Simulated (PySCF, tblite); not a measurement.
# C₃H₃F₂Se₂ radical: geometry, infrared bands and EPR parameters

What infrared bands and EPR parameters should C₃H₃F₂Se₂ radical (`F[C]1[Se][Se]C[C@H]1F`) show?

Computed with tblite 0.8.0 and PySCF 2.14.0, with density-fitted response routines of our own, on a single molecule in the gas phase. Atoms count from 0, in the outputs and in this text.

### 1 The starting structure

10 atoms, charge 0, multiplicity 2; geometry from: force field or distance geometry start.

Bonds of the start (Å): F0–C1 1.40, C1–Se2 1.94, Se2–Se3 2.39, Se3–C4 1.95, C4–C5 1.51, C5–F6 1.38, C5–C1 1.52, C4–H7 1.10, C4–H8 1.12, C5–H9 1.12.

### 2 Relaxing the molecule with GFN2-xTB

Job settings and geometry (Å):

```
{"job": {"kind": "relax", "xc": "GFN2-xTB", "basis": "xTB"}, "charge": 0, "multiplicity": 2}
F      2.518200    -0.396900    -0.127500
C      1.283800     0.162600    -0.477900
Se     1.232900     2.006400     0.123800
Se    -1.138800     1.899000     0.405000
C     -1.167200     0.033600    -0.159500
C      0.153400    -0.629600     0.168500
F      0.165000    -1.920600    -0.319900
H     -1.991100    -0.489400     0.349000
H     -1.337100    -0.001000    -1.262700
H      0.289700    -0.659500     1.278700
```

On the command line:

```console
OMP_NUM_THREADS=1 python probes_run.py task.json out
```

One launch serves the whole session: the jobs run in the order shown.

The program printed:

```text
step      E/eV     max force
  0    -645.36917    1.462
  1    -645.44476    0.784
  2    -645.47676    0.592
  3    -645.48766    0.337
  4    -645.49553    0.283
  5    -645.50022    0.275
  6    -645.50981    0.257
  7    -645.51550    0.188
  8    -645.51940    0.146
  9    -645.52157    0.149
 10    -645.52375    0.140
 11    -645.52554    0.138
 12    -645.52673    0.099
 13    -645.52729    0.048
 14    -645.52754    0.043
 15    -645.52772    0.047
 16    -645.52794    0.049
 17    -645.52817    0.050
 18    -645.52834    0.034
 19    -645.52844    0.033
 20    -645.52852    0.031
 21    -645.52863    0.036
 22    -645.52875    0.040
 23    -645.52887    0.035
 24    -645.52898    0.040
 25    -645.52911    0.040
 26    -645.52926    0.040
 27    -645.52940    0.033
 28    -645.52951    0.034
 29    -645.52963    0.037
 30    -645.52978    0.037
 31    -645.52994    0.042
 32    -645.53007    0.029
 33    -645.53015    0.030
 34    -645.53020    0.020
 35    -645.53024    0.020
 36    -645.53027    0.016
 37    -645.53029    0.013
 38    -645.53031    0.012
 39    -645.53032    0.009
```

Hardware: 1 thread of Arm Neoverse V2, shared host.

The steps of the relaxation: (not every step is listed)

```
step  energy from step 0 (eV)  largest force (eV/Å)
   0                   0.0000                1.4623
   1                  -0.0756                0.7843
   2                  -0.1076                0.5924
   3                  -0.1185                0.3366
   4                  -0.1264                0.2826
   5                  -0.1310                0.2753
   6                  -0.1406                0.2573
   7                  -0.1463                0.1876
   8                  -0.1502                0.1459
  10                  -0.1546                0.1403
  12                  -0.1576                0.0988
  14                  -0.1584                0.0426
  16                  -0.1588                0.0489
  18                  -0.1592                0.0341
  20                  -0.1593                0.0307
  22                  -0.1596                0.0399
  24                  -0.1598                0.0400
  26                  -0.1601                0.0404
  28                  -0.1603                0.0340
  30                  -0.1606                0.0370
  32                  -0.1609                0.0294
  34                  -0.1610                0.0205
  35                  -0.1611                0.0199
  36                  -0.1611                0.0164
  37                  -0.1611                0.0130
  38                  -0.1611                0.0117
  39                  -0.1611                0.0091
```

Distances of close pairs at the start and the end, largest changes first:

```
   bond  before (Å)  after (Å)  change (Å)
Se2–Se3       2.391      2.322      -0.069
 C1–Se2       1.940      1.883      -0.057
  F0–C1       1.400      1.351      -0.049
  C4–H8       1.117      1.092      -0.024
 Se3–C4       1.949      1.970      +0.020
  C5–H9       1.119      1.104      -0.015
  C1–C5       1.524      1.511      -0.013
  C4–H7       1.100      1.089      -0.011
```

The final coordinates are the input of the step that follows.

### 3 Harmonic vibrations with GFN2-xTB

Job settings and geometry (Å):

```
{"job": {"kind": "ir", "xc": "GFN2-xTB", "basis": "xTB"}, "charge": 0, "multiplicity": 2}
F      2.509266    -0.340255    -0.187577
C      1.281085     0.198793    -0.350401
Se     1.225397     2.025552     0.103872
Se    -1.086582     1.937293     0.301074
C     -1.167435     0.022782    -0.154226
C      0.153039    -0.641549     0.201130
F      0.182947    -1.886782    -0.382930
H     -2.003038    -0.415199     0.390321
H     -1.338032    -0.071914    -1.229065
H      0.252237    -0.824066     1.285275
```

The program printed:

```text
mode    cm-1     km/mol
  1      39.4      2.30
  2      96.8      5.20
  3     200.7      2.37
  4     234.7      1.03
  5     262.8      8.17
  6     271.2      0.48
  7     304.8      3.04
  8     356.3     10.53
  9     466.8      5.58
 10     641.2      8.61
 11     669.0     18.08
 12     835.4     10.45
 13     944.8     49.66
 14    1023.6     58.33
 15    1070.9     99.05
 16    1099.3      1.36
 17    1129.7    178.46
 18    1187.7     22.10
 19    1239.8     46.59
 20    1263.6      1.83
 21    1418.7      5.46
 22    2818.7     25.67
 23    2963.2      2.26
 24    2994.6      1.55
```

Hardware: 1 thread of Arm Neoverse V2, shared host.

The strongest bands and the atoms that carry them (share of the mass-weighted mode):

```
cm⁻¹  km/mol                               atoms
 669    18.1                    C1 43 %, C5 20 %
 945    49.7  C1 28 %, H7 25 %, C5 16 %, H8 11 %
1024    58.3           C5 52 %, F6 25 %, H7 12 %
1071    99.0  C5 34 %, C4 27 %, C1 16 %, H9 13 %
1130   178.5                    C1 53 %, F0 20 %
1188    22.1           H8 33 %, H7 27 %, C4 13 %
1240    46.6                    H9 62 %, C5 21 %
2819    25.7                             H9 93 %
```

### 4 g tensor and hyperfine couplings: B3LYP/def2-TZVP-core+pcH-1

Settings changed since step 3:

```diff
@@ -1,2 +1,2 @@
-{"job": {"kind": "ir", "xc": "GFN2-xTB", "basis": "xTB"}, "charge": 0, "multiplicity": 2}
+{"job": {"kind": "epr", "basis": "pcH-1"}, "charge": 0, "multiplicity": 2}
 F      2.509266    -0.340255    -0.187577
```

Level: UKS B3LYP, def2-TZVP-core on Se, pcH-1 on C F H, non-relativistic, mean-field spin-orbit, GIAO.

The program printed:

```text
UKS, coarse grid
  cycle   1  E = -5118.84015708  |g| = 2.10e+00
  cycle   2  E = -5118.70412291  |g| = 1.16e+00
  cycle   3  E = -5118.80864889  |g| = 7.81e-01
  cycle   4  E = -5118.97186079  |g| = 1.25e-01
  cycle   5  E = -5118.97496218  |g| = 2.64e-02
  cycle   6  E = -5118.97512941  |g| = 1.14e-02
  cycle   7  E = -5118.97518025  |g| = 2.63e-03
  cycle   8  E = -5118.97518714  |g| = 1.09e-03
  cycle   9  E = -5118.97518344  |g| = 8.51e-04
UKS, final grid
  cycle   1  E = -5118.97524100  |g| = 1.39e-03
  cycle   2  E = -5118.97523832  |g| = 2.72e-03
  cycle   3  E = -5118.97524200  |g| = 8.66e-05
  cycle   4  E = -5118.97524201  |g| = 5.22e-05
  cycle   5  E = -5118.97524201  |g| = 1.88e-05
E = -5118.97524201 Eh   <S^2> = 0.7546 (exact 0.7500)
g shifts (ppm)      1          2          3
  rmc          -220       -220       -220
  gc            -21         56         43
  oz_so       -3736      11614      27364
  total       -3970      11453      27192
hyperfine (MHz)  atom isotope    a_iso     a_fc   dipolar eigenvalues
    0   19F     191.40     185.56   -200.41   -170.95    371.36
    1   13C     315.37     313.25    -69.01    -65.34    134.35
    2  77Se      24.08      37.96   -119.78    -82.69    202.47
    3  77Se       4.47       1.17    -12.61     -6.48     19.09
    4   13C       3.57       3.48     -1.27     -0.45      1.73
    5   13C      -6.85      -6.79     -4.99     -4.12      9.12
    6   19F      61.98      61.66    -12.50    -11.35     23.85
    7    1H      -1.58      -1.64     -1.62     -1.35      2.96
    8    1H       3.72       3.73     -3.46     -2.20      5.67
    9    1H      65.38      65.39     -5.02     -1.42      6.44
```

It took 4.9 min on 1 thread of Arm Neoverse V2, shared host; peak memory 1.4 GiB.

Principal g values 1.99835, 2.01377, 2.02951; g(iso) = 2.01388, against 2.00232 for a free electron.

Hyperfine couplings, nucleus by nucleus at this fixed geometry (no averaging over rotations):

```
nuclei  isotope  a(iso) (MHz)  a(iso) (G, at g = 2.0023)  largest dipolar term (MHz)
    C1      13C         315.4                      112.5                       134.3
    F0      19F         191.4                       68.3                       371.4
    H9       1H          65.4                       23.3                         6.4
    F6      19F          62.0                       22.1                        23.8
   Se2     77Se          24.1                        8.6                       202.5
    C5      13C          -6.8                       -2.4                         9.1
   Se3     77Se           4.5                        1.6                        19.1
    H8       1H           3.7                        1.3                         5.7
    C4      13C           3.6                        1.3                         1.7
    H7       1H          -1.6                       -0.6                         3.0
```

Mulliken spin populations:

```
atom  value (e)
  F0       0.05
  C1       0.75
 Se2       0.16
 Se3       0.01
  C4       0.00
  C5      -0.02
  F6       0.00
  H7       0.00
  H8       0.00
  H9       0.04
```

In first order the couplings over 0.8 MHz of 19F, 1H give 32 distinct lines over 115.6 G.

Orbitals, density, ELF and potential are computed afterwards from the orbital file.

ELF in a plane through or near 5 of the atoms.

Values, 10 rows by 14 columns:
```
0.00 0.00 0.00 0.00 0.00 0.00 0.00 0.00 0.00 0.00 0.00 0.00 0.00 0.00
0.00 0.00 0.00 0.00 0.00 0.00 0.02 0.02 0.00 0.00 0.00 0.00 0.00 0.00
0.00 0.00 0.00 0.00 0.00 0.21 0.64 0.67 0.27 0.00 0.00 0.00 0.00 0.00
0.00 0.00 0.01 0.24 0.08 0.19 0.82 0.72 0.30 0.02 0.06 0.00 0.00 0.00
0.00 0.00 0.24 0.79 0.78 0.35 0.73 0.51 0.62 0.73 0.78 0.17 0.00 0.00
0.00 0.00 0.30 0.84 0.64 0.63 0.71 0.45 0.28 0.53 0.41 0.05 0.00 0.00
0.00 0.00 0.00 0.02 0.39 0.48 0.43 0.33 0.50 0.54 0.14 0.01 0.00 0.00
0.00 0.00 0.01 0.46 0.51 0.61 0.24 0.67 0.28 0.63 0.67 0.08 0.00 0.00
0.00 0.00 0.00 0.38 0.80 0.81 0.52 0.19 0.72 0.85 0.56 0.04 0.00 0.00
0.00 0.00 0.00 0.01 0.08 0.11 0.02 0.00 0.05 0.08 0.02 0.00 0.00 0.00
```
The map spans 10.2 Å across and 9.2 Å up, centred on the molecule. Atoms in the plane (x, y in Å): F0 (-2.5, 0.4), C1 (-1.3, -0.2), Se2 (-1.2, -2.0), C4 (1.2, 0.0), F6 (-0.2, 1.9).

log10 of the density (e/Å³) in the same plane.

Ten even steps from ' ' (-4.0) to '@' (1.8):
```
                                                        
                                                        
                    ..::::::::::..                      
                  ..::========----..                    
                ..::==++++****++==--..                  
          ..::::::--++**##%%%%**++==::::....            
      ..::--========++**##%%%%**++==------::..          
      ::--++****++++++****####**++++======--::..        
    ..--==**%%%%##******######**********++==--....      
    ..==++**%%@@##################%%##**++==--::..      
    ..--==**########%%##********##%%****++==--....      
      ::--==++++****##****++++********++==--::..        
      ..::--==++****##****++++********++==--::..        
      ..::--==++**##%%%%******######****====::..        
      ..::--==++**##@@%%##****##%%%%****++==--....      
      ..::--==++****##****++++********++==--::..        
      ....::--==++++**++++++++++++++++====--::..        
        ..::----======================----::..          
          ....::::------::::::::::::::::::..            
              ............................              
```
The map spans 10.2 Å across and 9.2 Å up, centred on the molecule. Atoms in the plane (x, y in Å): F0 (-2.5, 0.4), C1 (-1.3, -0.2), Se2 (-1.2, -2.0), C4 (1.2, 0.0), F6 (-0.2, 1.9).

On the surface of density 0.002 e/bohr³ the electrostatic potential runs from -0.89 V near F6 to 1.41 V near Se3.

The spin density lies nearest to C1 60 %; Se2 21 %; F0 8 %.

### 5 Summary of results

| quantity | value |
| --- | --- |
| strongest single infrared mode (GFN2-xTB) | 1130 cm⁻¹, 178 km/mol |
| zero-point energy (GFN2-xTB) | 33.6 kcal/mol |
| g(iso) (B3LYP) | 2.01388 |
| ⟨S²⟩ | 0.755 (exact 0.75) |
| largest a(iso) | 13C on C1, 315.4 MHz |
| potential on the surface of density 0.002 e/bohr³, 1st and 99th percentile | -0.89 V and 1.41 V |

**Reading.** The optimisation took 39 steps and gained 0.161 eV; among the close pairs (by a distance rule), Se2–Se3 changed most, from 2.391 to 2.322 Å. No mode is imaginary among the 24: a minimum at this level. The strongest single mode, at 1130 cm⁻¹, moves mainly C1. Unscaled tight-binding wavenumbers are off by several per cent, some by more. Its intensities can rank the bands wrongly. C1 carries the largest spin population, 0.75 e. The isotropic g lies 11.6 ppt above the free-electron value. The hyperfine terms hold no scalar relativity, which the heavier nuclei need. These values are for one conformer; the search (at its own cheap level) found 2 more, at 0.00, 1.71 kcal/mol (those within 0.05 may be mirror or relabelled copies), and measured spectra average over such forms.
